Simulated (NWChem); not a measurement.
Molecule: 1-butanol (C₄H₁₀O); SMILES CCCCO

```xyz
15

C      0.3373    -2.5111     0.0000
C     -0.5080    -1.2329    -0.0016
C      0.3407     0.0444     0.0003
C     -0.4956     1.3176    -0.0006
O      0.3932     2.4296     0.0008
H      0.9856    -2.5576    -0.8835
H     -0.2934    -3.4075    -0.0010
H      0.9825    -2.5575     0.8858
H     -1.1708    -1.2334     0.8757
H     -1.1671    -1.2332    -0.8816
H      0.9959     0.0604     0.8815
H      0.9988     0.0610    -0.8788
H     -1.1521     1.3327     0.8863
H     -1.1498     1.3330    -0.8892
H     -0.1398     3.2388     0.0025
```
Atoms are numbered in this order, from 1.

All runs: NWChem. Pople sets run with spherical d functions. STO-3G and 3-21G are far too small for this property and stand as cheap habits. Coordinates come from a B3LYP/6-31G* (spherical d) optimisation. GIAO values for the isolated, static molecule; σ is the absolute isotropic shielding, δ = σ(reference) − σ with the isolated reference molecule computed at the same levels (13C: tetramethylsilane, 1H: tetramethylsilane, 17O: water).

```json
[
 {"level": "KT2/pcSseg-1", "δ C1 (ppm)": "16.8", "δ C3 (ppm)": "38.2", "δ O5 (ppm)": "38.1", "δ H6 (rotor mean) (ppm)": "1.04", "δ H9 (ppm)": "1.10", "δ H11 (ppm)": "1.49", "δ H15 (ppm)": "0.28", "relative time": "10"},
 {"level": "Hartree-Fock/6-31G*", "δ C1 (ppm)": "15.6", "δ C3 (ppm)": "30.9", "δ O5 (ppm)": "4.8", "δ H6 (rotor mean) (ppm)": "1.08", "δ H9 (ppm)": "1.09", "δ H11 (ppm)": "1.66", "δ H15 (ppm)": "0.55", "relative time": "5"},
 {"level": "Hartree-Fock/STO-3G", "δ C1 (ppm)": "21.4", "δ C3 (ppm)": "28.0", "δ O5 (ppm)": "-9.1", "δ H6 (rotor mean) (ppm)": "0.84", "δ H9 (ppm)": "0.66", "δ H11 (ppm)": "1.17", "δ H15 (ppm)": "-1.51", "relative time": "1"},
 {"level": "BHandHLYP/pcSseg-1", "δ C1 (ppm)": "16.6", "δ C3 (ppm)": "36.8", "δ O5 (ppm)": "27.7", "δ H6 (rotor mean) (ppm)": "1.05", "δ H9 (ppm)": "0.97", "δ H11 (ppm)": "1.49", "δ H15 (ppm)": "0.61", "relative time": "20"}
]
```

The last column is a rough cost ratio, cheapest run = 1.
